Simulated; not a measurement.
# Ta3Se2: a trial structure relaxed, part 2 of 3

Aim: relax Ta3Se2 from this start, Ni3S2 type (R32, No. 155), and see where it ends.

DFT r2SCAN, scalar-relativistic, plane waves, PAW.

## 3. Rough relaxation on the coarse mesh

Contents of input.yaml:

```yaml
crystal:
  lattice:
    - [3.2250351549, 1.8619749149, 2.670615223]
    - [-3.2250351549, 1.8619749149, 2.670615223]
    - [0.0, -3.7239498296, 2.670615223]
  atoms:
    - { symbol: Ta, position: [0.5, 0.2449, 0.7551] }
    - { symbol: Ta, position: [0.7551, 0.5, 0.2449] }
    - { symbol: Ta, position: [0.2449, 0.7551, 0.5] }
    - { symbol: Se, position: [0.2521, 0.2521, 0.2521] }
    - { symbol: Se, position: [0.7479, 0.7479, 0.7479] }
basis:
  ecutwfc: 500
kpoints:
  mp_grid: { grid: [6, 6, 6] }
hamiltonian:
  xc: r2scan
scf:
  occupations: { method: gaussian, width: 0.1 }
  lower_state_search: "off"
output:
  forces: true
  stress: true
  eigenvalues: true
relax:
  adjacent_minimum: "off"
  f_tol: 0.04
  max_steps: 70
  cell: { stress_tol: 0.4 }
```

The program printed:

```text
Warning: RAYON_NUM_THREADS=1 ignored (pool sized by the plan → 1); use --threads N
Engine: dft, aarch64-unknown-linux-gnu
Pseudopotentials: kind: paw
Pseudopotential: Ta, paw, valence charge 13, recommended cutoff 500 eV (meta_gga), Ta.paw
Pseudopotential: Se, paw, valence charge 16, recommended cutoff 500 eV (meta_gga), Se.paw
Functional definition: r2SCAN
  parameter k0 = 0.174
  parameter k1 = 0.065
  parameter a1 = 4.9479
  exchange = r2scan_x(k0 = k0, k1 = k1, a1 = a1)
  correlation = r2scan_c
Crystal: 5 atoms, lattice volume = 96.221 Å³
Basis set: ecut = 500 eV, 2481 PW (Γ), exchange–correlation on 144×144×144 points (64 copies of the dense FFT grid, shifted against one another)
Bands: 43, of which v1, the nominal top of the filled ones, is band 36 counted from 1 (35 counted from 0)
Symmetry: 6 space group operations
Space group: R32 (ITA 155), of the structure as read, at distance tolerance 4.6e-5 Å
k-points: 32 of 216 (time reversal used)
Non-local potential: Ta, projectors of the file, l = 0: 3, l = 1: 2, l = 2: 2, l = 3: 1
Non-local potential: Se, projectors of the file, l = 0: 2, l = 1: 2, l = 2: 3, l = 3: 1
PAW form: soft (Blöchl's): semilocal exchange-correlation on the pseudo side does not see the compensation charge
PAW frozen core: Ta, regenerated for the run's functional (the file was generated under x = pbe(κ = 0.804, μ = 0.2195149727645171), c = pbe(β = 0.06672455060314922))
PAW frozen core: Se, regenerated for the run's functional (the file was generated under x = pbe(κ = 0.804, μ = 0.2195149727645171), c = pbe(β = 0.06672455060314922))
PAW one-centre angular grid: Ta, 590 points (default); XC on 160 Gauss nodes
PAW one-centre angular grid: Se, 590 points (default); XC on 160 Gauss nodes
Initial density: superposition of atomic densities (neutral atoms: chi_scale 0, normalization atom), corrected by the library's trained network
Initial wavefunctions: pseudopotential atomic-orbital guess
Functional: x = r2scan, c = r2scan; τ floored in thin density (d = 2e-4 eV/Å³)
SCF iter   1: F=-40786.292286 eV  HF=-40786.178744 eV  |F-HF|=1.14e-1  |Δ(HF+E_count)|=         —  Δρ=9.55e-3  dr2=6.44e-2  dr2_τ=9.44e-2  ethr=1.77e-3  ⟨swp⟩=6.1  Hψ=5535  notcnv=0
preconditioner: auto → Kerker (q_TF=auto, 2.594 Å⁻¹)  [metal: Δε(μ)=0.022 eV  Ē_g=7.531 eV  σ=0.100 eV  W_gap=0.12  n_scr=26 (ndim 8)  ℏωp=19.7 eV  f_vac=0.000  D(μ)=6.31/eV (n_scr^D=80)]
SCF iter   2: F=-40786.314620 eV  HF=-40786.310909 eV  |F-HF|=3.71e-3  |Δ(HF+E_count)|=   1.32e-1  Δρ=6.43e-3  dr2=2.78e-2  dr2_τ=9.61e-4  ethr=9.07e-5  ⟨swp⟩=2.4  Hψ=2608  notcnv=0  defer=50
SCF iter   3: F=-40786.319152 eV  HF=-40786.318853 eV  |F-HF|=2.99e-4  |Δ(HF+E_count)|=   7.94e-3  Δρ=1.33e-3  dr2=2.13e-3  dr2_τ=1.52e-4  ethr=3.91e-5  ⟨swp⟩=2.0  Hψ=1827  notcnv=0  defer=50
SCF iter   4: F=-40786.319473 eV  HF=-40786.319406 eV  |F-HF|=6.69e-5  |Δ(HF+E_count)|=   5.53e-4  Δρ=5.74e-4  dr2=3.31e-4  dr2_τ=9.22e-6  ethr=3.00e-6  ⟨swp⟩=3.0  Hψ=2535  notcnv=0  defer=50
SCF iter   5: F=-40786.319515 eV  HF=-40786.319528 eV  |F-HF|=1.24e-5  |Δ(HF+E_count)|=   1.22e-4  Δρ=2.22e-4  dr2=6.77e-5  dr2_τ=4.46e-6  ethr=4.66e-7  ⟨swp⟩=2.0  Hψ=2499  notcnv=0  defer=50
SCF iter   6: F=-40786.319548 eV  HF=-40786.319544 eV  |F-HF|=3.80e-6  |Δ(HF+E_count)|=   1.64e-5  Δρ=7.77e-5  dr2=5.82e-6  dr2_τ=2.02e-7  ethr=9.53e-8  ⟨swp⟩=2.0  Hψ=2375  notcnv=0  defer=50
SCF iter   7: F=-40786.319549 eV  HF=-40786.319549 eV  |F-HF|=1.83e-7  |Δ(HF+E_count)|=   4.72e-6  Δρ=1.57e-5  dr2=3.29e-7  dr2_τ=2.25e-8  ethr=8.20e-9  ⟨swp⟩=2.0  Hψ=1774  notcnv=0  defer=50
SCF iter   8: F=-40786.319549 eV  HF=-40786.319549 eV  |F-HF|=1.11e-8  |Δ(HF+E_count)|=   2.35e-7  Δρ=5.80e-6  dr2=3.93e-8  dr2_τ=1.67e-9  ethr=1.41e-10  ⟨swp⟩=10.6  Hψ=5728  notcnv=0
SCF 1 converged in 8 iterations: F = -40786.319549 eV  dr2 = 3.93e-8
relax step   1: F+E_penalty+E_count = -40786.31954898 eV  Δ(F+E_penalty+E_count) = +0.000e0 eV  max|allowed force component| = 8.318e-1 eV/Å  Δτ_max = 0.0000 Å  P = +16.789 GPa  Ω = 96.221 Å³  (8 SCF iters, dr2 threshold 1.00e-7 eV, accepted)
Crystal: 5 atoms, lattice volume = 107.410 Å³
Basis set: ecut = 500 eV, 2729 PW (Γ), exchange–correlation on 144×144×144 points (64 copies of the dense FFT grid, shifted against one another)
Initial density: handed on by an earlier stage of this run
Initial wavefunctions: those handed on with the density
iter 1 solved again at ethr=1.07e-3 eV; its pass at ethr=3.10e-3 eV (dr2=7.63e-1 eV) is discarded
SCF iter   1: F=-40786.318910 eV  HF=-40786.257213 eV  |F-HF|=6.17e-2  |Δ(HF+E_count)|=         —  Δρ=1.56e-2  dr2=7.60e-1  dr2_τ=8.41e-1  ethr=1.07e-3  ⟨swp⟩=1.0  Hψ=8032  notcnv=0
preconditioner: auto → Kerker (q_TF=auto, 2.546 Å⁻¹)  [metal: Δε(μ)=0.011 eV  Ē_g=7.146 eV  σ=0.100 eV  W_gap=0.06  n_scr=26 (ndim 8)  ℏωp=18.6 eV  f_vac=0.001  D(μ)=7.07/eV (n_scr^D=80)]
SCF iter   2: F=-40786.730837 eV  HF=-40786.852544 eV  |F-HF|=1.22e-1  |Δ(HF+E_count)|=   5.95e-1  Δρ=6.87e-3  dr2=1.66e-1  dr2_τ=4.38e-3  ethr=1.07e-3  ⟨swp⟩=2.2  Hψ=2138  notcnv=0
SCF iter   3: F=-40786.802480 eV  HF=-40786.823697 eV  |F-HF|=2.12e-2  |Δ(HF+E_count)|=   2.88e-2  Δρ=2.75e-3  dr2=2.92e-2  dr2_τ=5.52e-4  ethr=2.34e-4  ⟨swp⟩=3.0  Hψ=2990  notcnv=0  defer=47
SCF iter   4: F=-40786.815831 eV  HF=-40786.817766 eV  |F-HF|=1.93e-3  |Δ(HF+E_count)|=   5.93e-3  Δρ=1.28e-3  dr2=4.99e-3  dr2_τ=3.33e-5  ethr=4.11e-5  ⟨swp⟩=2.1  Hψ=2493  notcnv=0  defer=47
SCF iter   5: F=-40786.817377 eV  HF=-40786.817375 eV  |F-HF|=2.07e-6  |Δ(HF+E_count)|=   3.91e-4  Δρ=5.57e-4  dr2=4.58e-4  dr2_τ=2.56e-5  ethr=7.02e-6  ⟨swp⟩=2.0  Hψ=1831  notcnv=0  defer=47
SCF iter   6: F=-40786.817477 eV  HF=-40786.817470 eV  |F-HF|=7.19e-6  |Δ(HF+E_count)|=   9.49e-5  Δρ=1.73e-4  dr2=4.69e-5  dr2_τ=2.11e-6  ethr=6.45e-7  ⟨swp⟩=2.0  Hψ=1834  notcnv=0  defer=47
SCF iter   7: F=-40786.817490 eV  HF=-40786.817490 eV  |F-HF|=6.07e-7  |Δ(HF+E_count)|=   1.96e-5  Δρ=4.57e-5  dr2=2.74e-6  dr2_τ=1.87e-7  ethr=6.60e-8  ⟨swp⟩=2.0  Hψ=2381  notcnv=0  defer=48
SCF iter   8: F=-40786.817491 eV  HF=-40786.817491 eV  |F-HF|=4.25e-8  |Δ(HF+E_count)|=   1.24e-6  Δρ=1.17e-5  dr2=2.09e-7  dr2_τ=9.48e-9  ethr=7.04e-10  ⟨swp⟩=10.8  Hψ=6554  notcnv=0
the search or the solves at the SCF's close seem to have found levels that the self-consistency loop had missed (the run counts 1). By its estimate they hold under 1e-12 electrons; where the run keeps them, the occupations were computed again with them
SCF 2 converged in 8 iterations: F = -40786.817491 eV  dr2 = 2.09e-7
relax step   2: F+E_penalty+E_count = -40786.81749084 eV  Δ(F+E_penalty+E_count) = -4.979e-1 eV  max|allowed force component| = 2.795e-1 eV/Å  Δτ_max = 0.0321 Å  P = -1.795 GPa  Ω = 107.410 Å³  energy of the carried Pulay correction = -2.302e-3 eV  (8 SCF iters, dr2 threshold 5.00e-7 eV, accepted)
Crystal: 5 atoms, lattice volume = 106.423 Å³
Basis set: ecut = 500 eV, 2717 PW (Γ), exchange–correlation on 144×144×144 points (64 copies of the dense FFT grid, shifted against one another)
iter 1 solved again at ethr=6.66e-5 eV; its pass at ethr=3.10e-3 eV (dr2=4.73e-2 eV) is discarded
SCF iter   1: F=-40786.834873 eV  HF=-40786.841640 eV  |F-HF|=6.77e-3  |Δ(HF+E_count)|=         —  Δρ=4.85e-3  dr2=4.80e-2  dr2_τ=5.21e-2  ethr=6.66e-5  ⟨swp⟩=1.4  Hψ=6808  notcnv=0
preconditioner: auto → Kerker (q_TF=auto, 2.550 Å⁻¹)  [metal: Δε(μ)=0.018 eV  Ē_g=7.087 eV  σ=0.100 eV  W_gap=0.10  n_scr=26 (ndim 8)  ℏωp=18.7 eV  f_vac=0.000  D(μ)=6.59/eV (n_scr^D=80)]
SCF iter   2: F=-40786.855362 eV  HF=-40786.861190 eV  |F-HF|=5.83e-3  |Δ(HF+E_count)|=   1.96e-2  Δρ=2.19e-3  dr2=9.94e-3  dr2_τ=3.03e-4  ethr=6.66e-5  ⟨swp⟩=2.1  Hψ=1868  notcnv=0
SCF iter   3: F=-40786.859144 eV  HF=-40786.859693 eV  |F-HF|=5.49e-4  |Δ(HF+E_count)|=   1.50e-3  Δρ=6.13e-4  dr2=9.61e-4  dr2_τ=2.85e-5  ethr=1.40e-5  ⟨swp⟩=2.0  Hψ=1841  notcnv=0
SCF iter   4: F=-40786.859540 eV  HF=-40786.859558 eV  |F-HF|=1.74e-5  |Δ(HF+E_count)|=   1.35e-4  Δρ=1.76e-4  dr2=4.93e-5  dr2_τ=8.37e-7  ethr=1.35e-6  ⟨swp⟩=2.4  Hψ=2555  notcnv=0
SCF iter   5: F=-40786.859567 eV  HF=-40786.859564 eV  |F-HF|=2.36e-6  |Δ(HF+E_count)|=   6.49e-6  Δρ=9.42e-5  dr2=9.44e-6  dr2_τ=3.30e-7  ethr=6.94e-8  ⟨swp⟩=2.0  Hψ=2427  notcnv=0
SCF iter   6: F=-40786.859569 eV  HF=-40786.859569 eV  |F-HF|=4.40e-7  |Δ(HF+E_count)|=   4.75e-6  Δρ=2.95e-5  dr2=1.39e-6  dr2_τ=4.91e-8  ethr=1.33e-8  ⟨swp⟩=2.0  Hψ=2423  notcnv=0
SCF iter   7: F=-40786.859570 eV  HF=-40786.859570 eV  |F-HF|=2.18e-8  |Δ(HF+E_count)|=   6.94e-7  Δρ=1.05e-5  dr2=2.29e-7  dr2_τ=6.40e-9  ethr=7.04e-10  ⟨swp⟩=6.7  Hψ=6060  notcnv=0
SCF 3 converged in 7 iterations: F = -40786.859570 eV  dr2 = 2.29e-7
relax step   3: F+E_penalty+E_count = -40786.85956973 eV  Δ(F+E_penalty+E_count) = -4.208e-2 eV  max|allowed force component| = 2.447e-1 eV/Å  Δτ_max = 0.0130 Å  P = -0.281 GPa  Ω = 106.423 Å³  energy of the carried Pulay correction = -2.109e-3 eV  (7 SCF iters, dr2 threshold 5.00e-7 eV, accepted)
[... from here on, the SCF cycles and remarks between the steps are left out ...]
relax step   4: F+E_penalty+E_count = -40786.97026258 eV  Δ(F+E_penalty+E_count) = -1.107e-1 eV  max|allowed force component| = 3.115e-1 eV/Å  Δτ_max = 0.0738 Å  P = +3.490 GPa  Ω = 104.816 Å³  energy of the carried Pulay correction = -1.791e-3 eV  (9 SCF iters, dr2 threshold 5.00e-7 eV, accepted)
relax step   5: F+E_penalty+E_count = -40787.10599606 eV  Δ(F+E_penalty+E_count) = -1.357e-1 eV  max|allowed force component| = 8.279e-1 eV/Å  Δτ_max = 0.1026 Å  P = +3.823 GPa  Ω = 104.961 Å³  energy of the carried Pulay correction = -1.820e-3 eV  (8 SCF iters, dr2 threshold 5.00e-7 eV, accepted)
relax step   6: F+E_penalty+E_count = -40787.33352636 eV  Δ(F+E_penalty+E_count) = -2.275e-1 eV  max|allowed force component| = 9.093e-1 eV/Å  Δτ_max = 0.1174 Å  P = -0.565 GPa  Ω = 106.796 Å³  energy of the carried Pulay correction = -2.183e-3 eV  (9 SCF iters, dr2 threshold 5.00e-7 eV, accepted)
relax step   7: F+E_penalty+E_count = -40787.51793974 eV  Δ(F+E_penalty+E_count) = -1.844e-1 eV  max|allowed force component| = 1.126e0 eV/Å  Δτ_max = 0.1168 Å  P = -3.189 GPa  Ω = 106.628 Å³  energy of the carried Pulay correction = -2.150e-3 eV  (9 SCF iters, dr2 threshold 5.00e-7 eV, accepted)
relax step   8: F+E_penalty+E_count = -40787.85915296 eV  Δ(F+E_penalty+E_count) = -3.412e-1 eV  max|allowed force component| = 1.212e0 eV/Å  Δτ_max = 0.1218 Å  P = -6.349 GPa  Ω = 104.935 Å³  energy of the carried Pulay correction = -1.815e-3 eV  (9 SCF iters, dr2 threshold 5.00e-7 eV, accepted)
relax step   9: F+E_penalty+E_count = -40788.57880467 eV  Δ(F+E_penalty+E_count) = -7.197e-1 eV  max|allowed force component| = 1.284e0 eV/Å  Δτ_max = 0.1731 Å  P = -4.492 GPa  Ω = 98.968 Å³  energy of the carried Pulay correction = -5.895e-4 eV  (9 SCF iters, dr2 threshold 5.00e-7 eV, accepted)
relax step  10: F+E_penalty+E_count = -40789.00811090 eV  Δ(F+E_penalty+E_count) = -4.293e-1 eV  max|allowed force component| = 5.339e-1 eV/Å  Δτ_max = 0.1934 Å  P = +2.747 GPa  Ω = 92.709 Å³  energy of the carried Pulay correction = +7.789e-4 eV  (9 SCF iters, dr2 threshold 5.00e-7 eV, accepted)
relax step  11: F+E_penalty+E_count = -40788.79743955 eV  Δ(F+E_penalty+E_count) = +2.107e-1 eV  max|allowed force component| = 2.021e0 eV/Å  Δτ_max = 0.1141 Å  P = +3.263 GPa  Ω = 93.643 Å³  energy of the carried Pulay correction = +5.689e-4 eV  (8 SCF iters, dr2 threshold 5.00e-7 eV, rejected (line search))
relax step  12: F+E_penalty+E_count = -40789.05551193 eV  Δ(F+E_penalty+E_count) = -4.740e-2 eV  max|allowed force component| = 3.323e-1 eV/Å  Δτ_max = 0.0427 Å  P = +1.234 GPa  Ω = 93.424 Å³  energy of the carried Pulay correction = +6.179e-4 eV  (10 SCF iters, accepted)
relax step  13: F+E_penalty+E_count = -40789.06426454 eV  Δ(F+E_penalty+E_count) = -8.753e-3 eV  max|allowed force component| = 1.202e-1 eV/Å  Δτ_max = 0.0210 Å  P = -0.571 GPa  Ω = 94.481 Å³  energy of the carried Pulay correction = +3.823e-4 eV  (7 SCF iters, dr2 threshold 5.00e-7 eV, accepted)
relax step  14: F+E_penalty+E_count = -40789.06677877 eV  Δ(F+E_penalty+E_count) = -2.514e-3 eV  max|allowed force component| = 4.813e-3 eV/Å  Δτ_max = 0.0118 Å  P = +0.011 GPa  Ω = 94.142 Å³  energy of the carried Pulay correction = +4.576e-4 eV  (6 SCF iters, dr2 threshold 5.00e-7 eV, accepted)
relax step  15: F+E_penalty+E_count = -40789.08980160 eV  Δ(F+E_penalty+E_count) = -2.302e-2 eV  max|allowed force component| = 4.113e-3 eV/Å  Δτ_max = 0.0000 Å  P = +0.270 GPa  Ω = 94.142 Å³  stress off target by 7.72e-1 GPa  SCF on the basis re-selected at this cell (its energy is not comparable with the rows above)  (6 SCF iters)
relax step  16: F+E_penalty+E_count = -40789.09102422 eV  Δ(F+E_penalty+E_count) = -1.223e-3 eV  max|allowed force component| = 3.857e-3 eV/Å  Δτ_max = 0.0034 Å  P = +0.012 GPa  Ω = 94.294 Å³  energy of the carried Pulay correction = -3.914e-5 eV  (6 SCF iters, dr2 threshold 5.00e-7 eV, accepted)
iter 1 solved again at ethr=1.24e-8 eV; its pass at ethr=3.10e-3 eV (dr2=8.84e-6 eV) is discarded
SCF iter   1: F=-40789.091073 eV  HF=-40789.091052 eV  |F-HF|=2.09e-5  |Δ(HF+E_count)|=         —  Δρ=5.13e-5  dr2=2.31e-7  dr2_τ=9.58e-8  ethr=1.24e-8  ⟨swp⟩=4.1  Hψ=10206  notcnv=0
preconditioner: auto → Kerker (q_TF=auto, 2.602 Å⁻¹)  [metal: Δε(μ)=0.019 eV  Ē_g=7.725 eV  σ=0.100 eV  W_gap=0.11  n_scr=20 (ndim 8)  ℏωp=19.9 eV  f_vac=0.000  D(μ)=4.33/eV (n_scr^D=44)]
SCF iter   2: F=-40789.091072 eV  HF=-40789.091066 eV  |F-HF|=5.98e-6  |Δ(HF+E_count)|=   1.40e-5  Δρ=2.65e-5  dr2=1.19e-7  dr2_τ=1.52e-7  ethr=3.25e-10  ⟨swp⟩=2.0  Hψ=1730  notcnv=0
SCF iter   3: F=-40789.091072 eV  HF=-40789.091072 eV  |F-HF|=2.47e-7  |Δ(HF+E_count)|=   5.77e-6  Δρ=5.69e-6  dr2=1.40e-8  dr2_τ=6.27e-9  ethr=1.67e-10  ⟨swp⟩=2.0  Hψ=1818  notcnv=0
SCF iter   4: F=-40789.091072 eV  HF=-40789.091072 eV  |F-HF|=8.95e-10  |Δ(HF+E_count)|=   2.50e-7  Δρ=1.07e-6  dr2=1.02e-9  dr2_τ=1.19e-10  ethr=4.51e-12  ⟨swp⟩=3.4  Hψ=5587  notcnv=0
SCF 17 converged in 4 iterations: F = -40789.091072 eV  dr2 = 1.02e-9
relax step  17: F+E_penalty+E_count = -40789.09107241 eV  Δ(F+E_penalty+E_count) = -4.819e-5 eV  max|allowed force component| = 3.707e-3 eV/Å  Δτ_max = 0.0000 Å  P = +0.012 GPa  Ω = 94.294 Å³  stress off target by 7.35e-2 GPa  SCF on the basis re-selected at this cell (its energy is not comparable with the rows above)  (4 SCF iters)
basis re-selected at this cell: Δ(F+E_penalty+E_count) = -4.819e-5 eV, ΔP = +0.000 GPa vs the last step (what re-selecting the basis moved, of the pressure what is left beyond the Pulay correction that the steps carried, after the strain that the cell walked since its last selection, with what the two solves' SCF thresholds leave and, on support functions, any second-order correction that the steps lacked; it is no measure of the basis error at this ecutwfc). This SCF's stress stands 7.35e-2 GPa from its target on what of the cell is left free (relax.cell.stress_tol is 4.00e-1 GPa) and its largest allowed force component is 3.71e-3 eV/Å (relax.f_tol is 4.00e-2 eV/Å): within both
SCF converged after 4 iterations
Free energy (F): -40789.091072 eV
Harris-Foulkes:  -40789.091072 eV  (|F-HF|=8.95e-10)
Internal energy: -40789.069427 eV  (E = F + TS)
E sigma→0 (E₀):  -40789.080250 eV
Entropy (-TS):   -0.021645 eV (-4.329 meV/atom)
Fermi energy:    16.652392 eV
--- Per-component energies (eV) ---
  E_band       = -1061.828257
  E_kinetic    = 1344.843074
  E_local      = -6426.879094  (includes V_loc(G=0)·N_el)
  E_nonlocal   = -1145.011783
  E_hartree    = 2975.995072
  E_xc         = -811.652384
  E_vxc        = -880.005077  (∫ρ·V_xc dr)
  E_paw        = -29120.781160  (= ΣΔE_a)
  E_vpaw       = 49.450504  (= ΣTr[D̂ρ^β])
  E_aug_tail   = -0.000159  (compensation charges beyond the density's cutoff)
  E_vtau       = 43.783504  (kinetic-family band-sum trace: ∫τ·v_τ [+ j·A + Jᵃ·Aᵃ] dr)
  E_ewald      = -7599.784611
  E_core_change = -5.798381  (= ΣΔE_core)
  E_smearing   = -0.021645  (= −TS)
  E_closure    = 0.000000  (closes the sum)
  Σ components = -40789.091072   (vs F -40789.091072, Δ=0.00e0)
--- Forces (eV/Å), atoms counted from 1 ---
  atom   1  Ta    -0.00069085     0.00119658    -0.00000000
  atom   2  Ta    -0.00069085    -0.00119658     0.00000000
  atom   3  Ta     0.00138170     0.00000000    -0.00000000
  atom   4  Se    -0.00000000    -0.00000000    -0.00370705
  atom   5  Se     0.00000000     0.00000000     0.00370705
  max |Σ_I F_I| component: 1.03e-16 eV/Å
--- Stress (GPa, compression-positive) ---
       -0.018458       0.000000      -0.000000
        0.000000      -0.018458       0.000000
       -0.000000       0.000000       0.073490
  P = ⅓ Tr σ = 0.0122 GPa (0.122 kbar)
--- Band table (eV; the first three rows and the last of 32) ---
  k-point 0: bands = ["-53.7633", "-53.7223", "-53.7223", "-33.8140", "-33.8140", "-33.8115", "-33.8115", "-33.8077", "-33.8037", "-33.7899", "-33.7899", "-33.7867", "-33.7867", "-19.9235", "-19.8634", "-19.8634", "-19.6418", "-19.6418", "-19.6336", "-19.6125", "-19.2370", "-19.2370", "-0.7531", "1.5441", "9.2032", "9.2032", "9.6251", "11.2975", "11.9002", "11.9002", "12.0967", "13.8610", "15.4693", "15.4693", "16.4900", "16.4900", "17.5283", "18.5368", "18.5368", "19.2730", "19.2730", "19.6696", "19.7610"]
  k-point 1: bands = ["-53.7604", "-53.7246", "-53.7229", "-33.8142", "-33.8136", "-33.8118", "-33.8116", "-33.8076", "-33.8039", "-33.7902", "-33.7899", "-33.7867", "-33.7864", "-19.9230", "-19.8785", "-19.8544", "-19.6980", "-19.6835", "-19.5577", "-19.5441", "-19.2738", "-19.2461", "-0.5934", "1.4211", "9.0583", "9.3745", "9.7239", "10.8420", "11.5720", "12.0405", "12.6215", "14.2094", "15.1284", "15.3364", "16.2077", "16.7514", "17.1051", "18.3412", "18.5310", "19.1522", "19.3651", "19.6598", "19.8491"]
  k-point 2: bands = ["-53.7529", "-53.7308", "-53.7242", "-33.8139", "-33.8133", "-33.8125", "-33.8117", "-33.8073", "-33.8045", "-33.7906", "-33.7899", "-33.7866", "-33.7858", "-19.9175", "-19.8933", "-19.8533", "-19.7406", "-19.6692", "-19.5283", "-19.4572", "-19.3398", "-19.2698", "-0.1811", "1.0854", "9.1547", "9.2331", "9.7233", "10.4380", "11.3646", "12.4144", "13.3055", "14.5243", "14.6788", "15.0316", "15.9533", "16.7381", "17.0219", "17.9198", "18.2583", "19.0620", "19.1728", "19.5654", "19.8831"]
  k-point 31: bands = ["-53.7609", "-53.7234", "-53.7234", "-33.8138", "-33.8138", "-33.8125", "-33.8125", "-33.8067", "-33.8050", "-33.7897", "-33.7897", "-33.7866", "-33.7866", "-20.0297", "-19.8262", "-19.8262", "-19.6451", "-19.6429", "-19.6429", "-19.6251", "-19.2317", "-19.2317", "0.5060", "1.4540", "7.1914", "9.2717", "9.2717", "10.7339", "11.5056", "11.5056", "14.4794", "15.0505", "15.2608", "15.2608", "16.3554", "16.3554", "17.2922", "17.2922", "17.6854", "18.3659", "18.4541", "18.4541", "19.5675"]
--- Relaxed structure (15 steps of the walk, 14 accepted, 2 SCFs on fresh bases) ---
  F+E_penalty+E_count = -40789.09107241 eV   max|allowed force component| = 3.707e-3 eV/Å   (the final SCF, on the basis selected at the relaxed cell)
  cell:  # Å, volume = 94.2935 Å³
    - [2.735941304320822, 1.5795964485820309, 3.6364506494455564]
    - [-2.735941304320822, 1.5795964485820309, 3.6364506494455564]
    - [-1.804945162190251e-33, -3.159192897027896, 3.6364506495047033]
  atoms:
    - { symbol: Ta, position: [0.4999999999999998, 0.145811598731572, 0.8541884012684275] }
    - { symbol: Ta, position: [0.8541884012684281, 0.5000000000000002, 0.1458115987315724] }
    - { symbol: Ta, position: [0.14581159873157207, 0.8541884012684278, 0.49999999999999994] }
    - { symbol: Se, position: [0.3389610228908785, 0.3389610228908785, 0.33896102289087854] }
    - { symbol: Se, position: [0.6610389771091214, 0.6610389771091214, 0.6610389771091216] }
```

Run time: 20 min. Hardware: 1 thread of an Arm CPU, shared host; peak memory 0.62 GiB.

Step by step:

```csv
step,E - E(step 1) (eV/cell),largest force component (eV/Å),pressure (GPa),volume (Å³)
1,0.0000,0.8318,16.79,96.22
2,-0.4979,0.2795,-1.79,107.41
3,-0.5400,0.2447,-0.28,106.42
4,-0.6507,0.3115,3.49,104.82
5,-0.7864,0.8279,3.82,104.96
6,-1.0140,0.9093,-0.56,106.80
7,-1.1984,1.1265,-3.19,106.63
8,-1.5396,1.2121,-6.35,104.93
9,-2.2593,1.2843,-4.49,98.97
10,-2.6886,0.5339,2.75,92.71
11,-2.4779,2.0209,3.26,93.64
12,-2.7360,0.3323,1.23,93.42
13,-2.7447,0.1202,-0.57,94.48
14,-2.7472,0.0048,0.01,94.14
15,-2.7703,0.0041,0.27,94.14
16,-2.7715,0.0039,0.01,94.29
17,-2.7715,0.0037,0.01,94.29
```

Step 1 is the start. Steps 15, 17 each repeat the geometry before them on a plane-wave basis chosen anew, so the energy can jump there without any move. The walk judges its steps with a correction for the finite basis (Pulay term) that this column leaves out, so accepted steps can climb here and lower ones be refused.

Lengths and angles in the start's conventional setting:

|  | before | after | change |
| --- | --- | --- | --- |
| a (Å) | 6.450 | 5.472 | -15.2 % |
| b (Å) | 6.450 | 5.472 | -15.2 % |
| c (Å) | 8.012 | 10.909 | +36.2 % |
| volume (Å³/atom) | 19.24 | 18.86 | -2.0 % |
| shortest distance (Å) | 2.536 | 2.582 | +1.8 % |
| space group (0.01 Å) | R32 | R32 | same |

Forces and stress were held to the start's 6 operations: a distortion of lower symmetry was not tested.

(Part 2 of 3 ends here.)
